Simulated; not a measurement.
# NaS: the cost of one run

Method: DFT PBE, scalar-relativistic, plane waves, PAW.

### Step 1. The starting structure

It takes space group P6_3mc (No. 186, hexagonal). The conventional cell has a = 4.152 Å, b = 4.152 Å, c = 6.824 Å, α = 90.00°, β = 90.00°, γ = 120.00°. Na (site symmetry 3m) has 4 S at 2.55 to 2.56 Å as nearest neighbours. S (site symmetry 3m) has 4 Na at 2.55 to 2.56 Å as nearest neighbours.

As a file:

```
CELL_PARAMETERS angstrom
4.15190 0.00000 0.00000
-2.07595 3.59565 0.00000
0.00000 0.00000 6.82351
ATOMIC_POSITIONS crystal
Na 0.33333 0.66667 0.00068
Na 0.66667 0.33333 0.50068
S 0.33333 0.66667 0.37532
S 0.66667 0.33333 0.87532
```

A structure generator made this guess: species swapped into a database cell of AlAs (P6_3mc, No. 186), with Na on the Al sites and S on the As sites. Lengths come from tabulated atomic sizes and are only a guess.

### Step 2. The guess as it stands, on a coarse mesh

Contents of input.yaml:

```yaml
crystal:
  lattice:
    - [4.15190093, 0.0, 0.0]
    - [-2.07595046, 3.59565168, 0.0]
    - [0.0, 0.0, 6.82351465]
  atoms:
    - { symbol: Na, position: [0.33333333, 0.66666667, 0.000683] }
    - { symbol: Na, position: [0.66666667, 0.33333333, 0.500683] }
    - { symbol: S, position: [0.33333333, 0.66666667, 0.37531701] }
    - { symbol: S, position: [0.66666667, 0.33333333, 0.87531701] }
basis:
  ecutwfc: 420
kpoints:
  mp_grid: { grid: [6, 6, 4] }
hamiltonian:
  xc: pbe
scf:
  occupations: { method: gaussian, width: 0.1 }
  lower_state_search: "off"
output:
  forces: true
  stress: true
  eigenvalues: true
```

Command:

```
$ dft run input.yaml --threads 1 --pin off --max-ram 2048MiB --backend cpu --events-out ev --progress --plain --runs-dir out
```

Q: Estimate wall time and peak memory on 1 thread of Arm Neoverse N1, shared host.

About 7.1 s, with a peak of 0.34 GiB.
